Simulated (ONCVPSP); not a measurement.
# Pt, ONCV: a sweep of the qcut of the s channel, part 2 of 3

One potential is built and tested. Then the qcut of the s channel is changed, to learn what it costs or gains.

ONCVPSP 4.0.1; first potential LDA (Perdew-Wang 92), scalar-relativistic. The steps go on from the part before.

## (4) Scattering by logarithmic derivatives

Taken from the files of the generation run. The phase is arctan(r·R′/R) of the radial function R, unwrapped, with energies in Ha. A pole is an energy at which the radial function vanishes at the test radius. The pseudo phase is shifted by a multiple of π to meet the all-electron one at the reference energy. Levels narrower than the energy grid can be missing from the poles. The last column is the largest difference on the grid between −0.5 and +0.5 Ha.

| channel | radius (bohr) | reference (Ha) | poles AE | poles PS | window around the reference with phases within 0.05 rad (Ha) | largest difference near zero (rad) |
| --- | --- | --- | --- | --- | --- | --- |
| s | 1.72 | -4.29 | -4.06, 4.80 | -4.07, 2.87 | below -1.6 | 0.497 |
| p | 1.52 | -2.60 | -1.52 | -3.46, -1.49 | -3.2 to 1.8 | 0.016 |
| d | 1.83 | -0.74 | 0.24 | 0.24 | the whole range | 0.000 |
| f | 0.76 | -3.12 | -0.55 | -0.55 | the whole range | 0.000 |

Phases (rad) along the scan:

```csv
E (Ha),s AE,s PS,d AE,d PS
-5.96,1.268,1.267,1.364,1.364
-5.40,1.189,1.186,1.349,1.349
-4.84,0.867,0.859,1.329,1.329
-4.28,-1.383,-1.383,1.303,1.303
-3.72,-1.694,-1.696,1.268,1.268
-3.16,-1.793,-1.799,1.215,1.215
-2.60,-1.872,-1.884,1.125,1.125
-2.04,-1.964,-1.991,0.933,0.933
-1.48,-2.103,-2.168,0.320,0.320
-0.92,-2.357,-2.551,-0.925,-0.925
-0.36,-2.892,-3.368,-1.387,-1.387
0.20,-3.660,-4.067,-1.562,-1.562
0.76,-4.132,-4.369,-1.673,-1.673
1.32,-4.356,-4.516,-1.779,-1.779
1.88,-4.477,-4.606,-1.926,-1.926
2.44,-4.553,-4.670,-2.225,-2.226
3.00,-4.606,-4.724,-3.057,-3.062
3.56,-4.646,-4.778,-3.992,-3.998
4.12,-4.678,-4.841,-4.331,-4.336
4.68,-4.707,-4.933,-4.474,-4.478
```

## (5) Convergence and ghost test

From the same output: the cutoffs (Ha) at which the residual kinetic energy of the hardest occupied pseudo-wave falls to 1 and 0.1 mHa per electron are 235 Ha and 707 Ha.

The program's own ghost test: GHOST(-) flagged for s at -399.7 eV, p at -94.4 eV; no localised positive-energy state flagged.

Cutoff (Ha) at which the first wave of each channel reaches a given error (Ha per electron):

| error | s | p | d | f |
| --- | --- | --- | --- | --- |
| 1.0e-02 | 16.3 | 31.5 | 15.1 | 201.3 |
| 3.2e-03 | 19.3 | 36.3 | 17.5 | 213.6 |
| 1.0e-03 | 22.0 | 40.3 | 19.6 | 234.5 |
| 3.2e-04 | 24.2 | 43.8 | 21.4 | 504.8 |
| 1.0e-04 | 26.1 | 46.9 | 23.1 | 707.3 |
| 3.2e-05 | 28.0 | 49.7 | 24.8 | 756.6 |
| 1.0e-05 | 29.4 | 52.1 | 26.0 | 791.7 |

## (6) Now with qcut of the s channel (1/bohr) = 5.5

Contents of Pt.dat:

```
# ATOM AND REFERENCE CONFIGURATION
# atsym  z   nc   nv     iexc    psfile
  Pt 78.00    9    4  -001012      upf
#
#   n    l    f
    1    0    2.00
    2    0    2.00
    2    1    6.00
    3    0    2.00
    3    1    6.00
    3    2   10.00
    4    0    2.00
    4    1    6.00
    4    2   10.00
    4    3   14.00
    5    0    2.00
    5    1    6.00
    5    2    8.50
#
# PSEUDOPOTENTIAL AND OPTIMIZATION
# lmax
    3
#
#   l,   rc,      ep,       ncon, nbas, qcut
    0    1.70    0.00    4    7    5.50
    1    1.50    0.00    5    9   10.70
    2    1.80    0.00    5    9    7.50
    3    0.75    0.00    5   10   21.20
#
# LOCAL POTENTIAL
# lloc, lpopt,  rc(5),   dvloc0
    4    5    0.75    1.00
#
# VANDERBILT-KLEINMAN-BYLANDER PROJECTORs
# l, nproj, debl
    0    1    3.30
    1    1    3.40
    2    2    2.00
    3    2    0.80
#
# MODEL CORE CHARGE
# icmod, fcfact, rcfact
    3    4.25    1.25
#
# LOG DERIVATIVE ANALYSIS
# epsh1, epsh2, depsh
   -6.00    5.00    0.04
#
# OUTPUT GRID
# rlmax, drl
    6.00    0.01
#
# TEST CONFIGURATIONS
# ncnf
    4
# nvcnf
#   n    l    f
    5
    4    3   14.00
    5    0    2.00
    5    1    6.00
    5    2    9.00
    6    0    1.00
#
    4
    4    3   14.00
    5    0    2.00
    5    1    6.00
    5    2    9.00
#
    4
    4    3   14.00
    5    0    2.00
    5    1    6.00
    5    2    8.00
#
    5
    4    3   14.00
    5    0    2.00
    5    1    6.00
    5    2    8.00
    6    0    1.00
#
```

Started as:

```console
$ oncvpsp.x < Pt.dat > Pt.out
```

What the program wrote to Pt.out (without the consistency checks and plot data):

```text
ONCVPSP  (Optimized Norm-Conservinng Vanderbilt PSeudopotential)
scalar-relativistic version 4.0.1

[... all-electron levels as in step 2 ...]

Begin loop to  construct optimized pseudo wave functions
and semi-local pseudopoentials for all angular momenta

Calculating optimized projector #   1

 for l=   0

    Fraction of norm inside rc  0.979550
    Optimizing pswf for qcut=   5.51 a_B^-1,  ecut=  15.16 Ha
    Residual kinetic energy error=  3.36D-04 Ha

    Energy error per electron        Cutoff
         Ha          eV             Ha
         0.01000     0.27211        6.23
         0.00100     0.02721       12.09
         0.00010     0.00272       36.20
         0.00001     0.00027       47.45

Calculating optimized projector #   1

 for l=   1

    Fraction of norm inside rc  0.859700
    Optimizing pswf for qcut=  10.70 a_B^-1,  ecut=  57.28 Ha
    Residual kinetic energy error=  1.04D-06 Ha

    Energy error per electron        Cutoff
         Ha          eV             Ha
         0.01000     0.27211       31.46
         0.00100     0.02721       40.34
         0.00010     0.00272       46.91
         0.00001     0.00027       52.10

   Wellstate for l =  2  n =  7
     eigenvalue =   1.2576
     asymptotic potential =   1.7576
     half-point radius =  4.1013

Calculating optimized projector #   1

 for l=   2

    Fraction of norm inside rc  0.687721
    Optimizing pswf for qcut=   7.50 a_B^-1,  ecut=  28.14 Ha
    Residual kinetic energy error=  1.62D-06 Ha

    Energy error per electron        Cutoff
         Ha          eV             Ha
         0.01000     0.27211       15.12
         0.00100     0.02721       19.55
         0.00010     0.00272       23.06
         0.00001     0.00027       26.04

Calculating optimized projector #   2

 for l=   2

    Fraction of norm inside rc  0.075356
    Optimizing pswf for qcut=   7.50 a_B^-1,  ecut=  28.14 Ha
    Residual kinetic energy error=  1.20D-06 Ha

    Energy error per electron        Cutoff
         Ha          eV             Ha
         0.01000     0.27211       13.95
         0.00100     0.02721       18.71
         0.00010     0.00272       22.46
         0.00001     0.00027       25.67

WARNING wellstate: negative energy specified for n= 5 l=  3
WARNING scattering state with energy  0.25000000
WARNING will be used for the first projector

   Wellstate for l =  3  n =  5
     eigenvalue =   0.2500
     asymptotic potential =   0.7500
     half-point radius =  4.8737

Calculating optimized projector #   1

 for l=   3

    Fraction of norm inside rc  0.851457
    Optimizing pswf for qcut=  21.20 a_B^-1,  ecut= 224.72 Ha
    Residual kinetic energy error=  1.30D-03 Ha

    Energy error per electron        Cutoff
         Ha          eV             Ha
         0.01000     0.27211      201.26
         0.00100     0.02721      234.55
         0.00010     0.00272      707.29
         0.00001     0.00027      791.66

Calculating optimized projector #   2

 for l=   3

    Fraction of norm inside rc  0.003611
    Optimizing pswf for qcut=  21.20 a_B^-1,  ecut= 224.72 Ha
    Residual kinetic energy error=  1.93D-05 Ha

    Energy error per electron        Cutoff
         Ha          eV             Ha
         0.01000     0.27211      133.44
         0.00100     0.02721      176.12
         0.00010     0.00272      206.42
         0.00001     0.00027      237.48

Construct Vanderbilt / Kleinmman-Bylander projectors

B matrix Hermiticity error, ll=   2
   1   2   -2.1114E-04

  Orthonormal projector coefficients  1.3156E+01  1.0196E+00

B matrix Hermiticity error, ll=   3
   1   2    3.7294E-04

  Orthonormal projector coefficients -4.9474E+01 -1.5887E+01

Model core correction analysis
  based on d2Exc/dn_idn_j

d2excae - all-electron derivatives

   -2.869030D-02   -1.117728D-02   -7.932357D-03   -3.366855D-03
   -1.117720D-02   -2.641435D-02   -2.320949D-02   -1.272304D-02
   -7.932317D-03   -2.320953D-02   -2.281242D-02   -1.548197D-02
   -3.366849D-03   -1.272309D-02   -1.548198D-02   -1.768398D-02

d2excps - pseudofunction derivatives with no core correction

   -5.615972D-02   -2.433518D-02   -1.019422D-02   -3.860399D-03
   -2.433534D-02   -2.572176D-02   -2.185857D-02   -1.201343D-02
   -1.019421D-02   -2.185849D-02   -2.521288D-02   -1.664965D-02
   -3.860409D-03   -1.201342D-02   -1.664969D-02   -1.818082D-02

rms 2nd derivative error    8.386851E-03

rmatch, rhocmatch    0.5982   68.3252

Teter function model core charge with specified parameters

d2excps - pseudofunction derivatives with core correction

   -4.224943D-02   -1.905154D-02   -8.823164D-03   -3.442180D-03
   -1.905157D-02   -2.198936D-02   -2.060080D-02   -1.160283D-02
   -8.823125D-03   -2.060071D-02   -2.437522D-02   -1.636198D-02
   -3.442177D-03   -1.160282D-02   -1.636201D-02   -1.807972D-02

rms 2nd derivative error    4.672443E-03

Pseudoatom total energy -527.252905

Diagnostic tests using Vanderbilt-Kleinman-Bylander pseudopotentials
  1 or more projectors used as specified by nproj input data

   l    rcore       rmatch      e in        delta e   norm test  slope test

   0   1.7039590   1.7556949  -4.2862531   0.0000031   1.0000142   0.9999895

   1   1.5028013   1.5484296  -2.5976950  -0.0000090   0.9999935   1.0000055

   2   1.8090016   1.8639268  -0.7423915  -0.0000010   1.0000953   1.0001086
   2   1.8090016   1.8639268   1.2576085   0.0000249   1.0003518   1.0003518

   3   0.7508199   0.7736164  -3.1218414  -0.0000520   1.0007063   1.0007316
   3   0.7508199   0.7736164   0.2500000  -0.0000337   1.0011483   1.0011483

 Testing for bound ghosts
   n   l    E NL Schr. Eq   E Basis Diag.   E Cutoff

       0                      -13.545197     44.67  WARNING - GHOST(-)
   1   0       -4.286250       -4.286183     44.67

       1                       -3.470720    134.50  WARNING - GHOST(-)
   2   1       -2.597704       -2.597694    134.50

   3   2       -0.742393       -0.741739    135.47

   4   3       -3.121893       -3.120798   1084.51

 Testing for highly-localized positive-energy ghosts
       l    <radius>/rc     E Basis Diag.   E Cutoff

Test configuration 0

   n   l     f        eae           eps        diff
   1   0  2.0000-2880.78462897
   2   0  2.0000 -506.56044469
   2   1  6.0000 -439.20865082
   3   0  2.0000 -119.38049085
   3   1  6.0000  -99.77180007
   3   2 10.0000  -78.48353898
   4   0  2.0000  -26.04591293
   4   1  6.0000  -19.61392513
   4   2 10.0000  -11.80485128
   4   3 14.0000   -3.12184139   -3.12189338   -5.20D-05
   5   0  2.0000   -4.28625308   -4.28625000    3.07D-06
   5   1  6.0000   -2.59769504   -2.59770399   -8.95D-06
   5   2  8.5000   -0.74239152   -0.74239255   -1.03D-06

    Total energies and differences
      AE_ref= -1.84025678D+04  AE_tst= -1.84025678D+04  dif=  0.00D+00
      PS_ref= -5.27252905D+02  PS_tst= -5.27252905D+02  dif=  6.82D-13
      PSP excitation error= -6.82D-13

Test configuration 1

psatom: WARNING lschvkbb convergence error n,l,iter=   2   0   2
ea(ii),et,emin,emax -4.870066E-01 -5.357072E-01 -5.357072E-01 -5.357072E-01
run_config: WARNING for fully non-local PS atom, stg. 2
 WARNING no output for configuration 2

Test configuration 2

   n   l     f        eae           eps        diff
   1   0  2.0000-2880.55721376
   2   0  2.0000 -506.33242516
   2   1  6.0000 -438.98065521
   3   0  2.0000 -119.15286410
   3   1  6.0000  -99.54417528
   3   2 10.0000  -78.25581593
   4   0  2.0000  -25.81842067
   4   1  6.0000  -19.38643600
   4   2 10.0000  -11.57735517
   4   3 14.0000   -2.89450704   -2.89456881   -6.18D-05
   5   0  2.0000   -4.06076041   -4.06062303    1.37D-04
   5   1  6.0000   -2.37492282   -2.37487234    5.05D-05
   5   2  9.0000   -0.53628814   -0.53627064    1.75D-05

    Total energies and differences
      AE_ref= -1.84025678D+04  AE_tst= -1.84028869D+04  dif= -3.19D-01
      PS_ref= -5.27252905D+02  PS_tst= -5.27571976D+02  dif= -3.19D-01
      PSP excitation error=  2.90D-05

Test configuration 3

   n   l     f        eae           eps        diff
   1   0  2.0000-2881.02954710
   2   0  2.0000 -506.80609368
   2   1  6.0000 -439.45428084
   3   0  2.0000 -119.62541356
   3   1  6.0000 -100.01672073
   3   2 10.0000  -78.72861633
   4   0  2.0000  -26.29049736
   4   1  6.0000  -19.85848765
   4   2 10.0000  -12.04940143
   4   3 14.0000   -3.36611719   -3.36616110   -4.39D-05
   5   0  2.0000   -4.52765628   -4.52795621   -3.00D-04
   5   1  6.0000   -2.83555918   -2.83566878   -1.10D-04
   5   2  8.0000   -0.96190439   -0.96194548   -4.11D-05

    Total energies and differences
      AE_ref= -1.84025678D+04  AE_tst= -1.84021424D+04  dif=  4.25D-01
      PS_ref= -5.27252905D+02  PS_tst= -5.26827347D+02  dif=  4.26D-01
      PSP excitation error= -7.67D-05

Test configuration 4

   n   l     f        eae           eps        diff
   1   0  2.0000-2880.67116486
   2   0  2.0000 -506.45100136
   2   1  6.0000 -439.09908944
   3   0  2.0000 -119.26995801
   3   1  6.0000  -99.66126342
   3   2 10.0000  -78.37340522
   4   0  2.0000  -25.93486045
   4   1  6.0000  -19.50288004
   4   2 10.0000  -11.69391514
   4   3 14.0000   -3.01069696   -2.96479787    4.59D-02
   5   0  2.0000   -4.17241204   -4.14027909    3.21D-02
   5   1  6.0000   -2.48014786   -2.45530434    2.48D-02
   5   2  8.0000   -0.61594618   -0.59746947    1.85D-02
   6   0  1.0000   -0.52645376   -0.58007312   -5.36D-02

    Total energies and differences
      AE_ref= -1.84025678D+04  AE_tst= -1.84028178D+04  dif= -2.50D-01
      PS_ref= -5.27252905D+02  PS_tst= -5.27568643D+02  dif= -3.16D-01
      PSP excitation error=  6.58D-02
```

It took 6.3 s on 1 thread, shared host.

The projector energies used in the f channel were -3.122, 0.250 Ha; the program set a typed value aside.

1 test gave no usable energy difference (4f14 5s2 5p6 5d9 6s1).

Excitation and ionisation energies from 4f14 5s2 5p6 5d8.5, with the error of the potential.

| valence configuration | charge | ΔE all-electron (eV) | error AE − PS (meV) |
| --- | --- | --- | --- |
| 4f14 5s2 5p6 5d9 | +1 | -8.682 | +0.8 |
| 4f14 5s2 5p6 5d8 | +2 | 11.578 | -2.1 |
| 4f14 5s2 5p6 5d8 6s1 | +1 | -6.801 | +1791 |

With this change the loose cutoff stays at 235 Ha, the largest error in the tests that it solved is +1791 meV (4f14 5s2 5p6 5d8 6s1), a bound ghost remains (s, p) and the phase difference near zero goes from 0.50 to 0.72 rad.

(Part 2 of 3 ends here.)
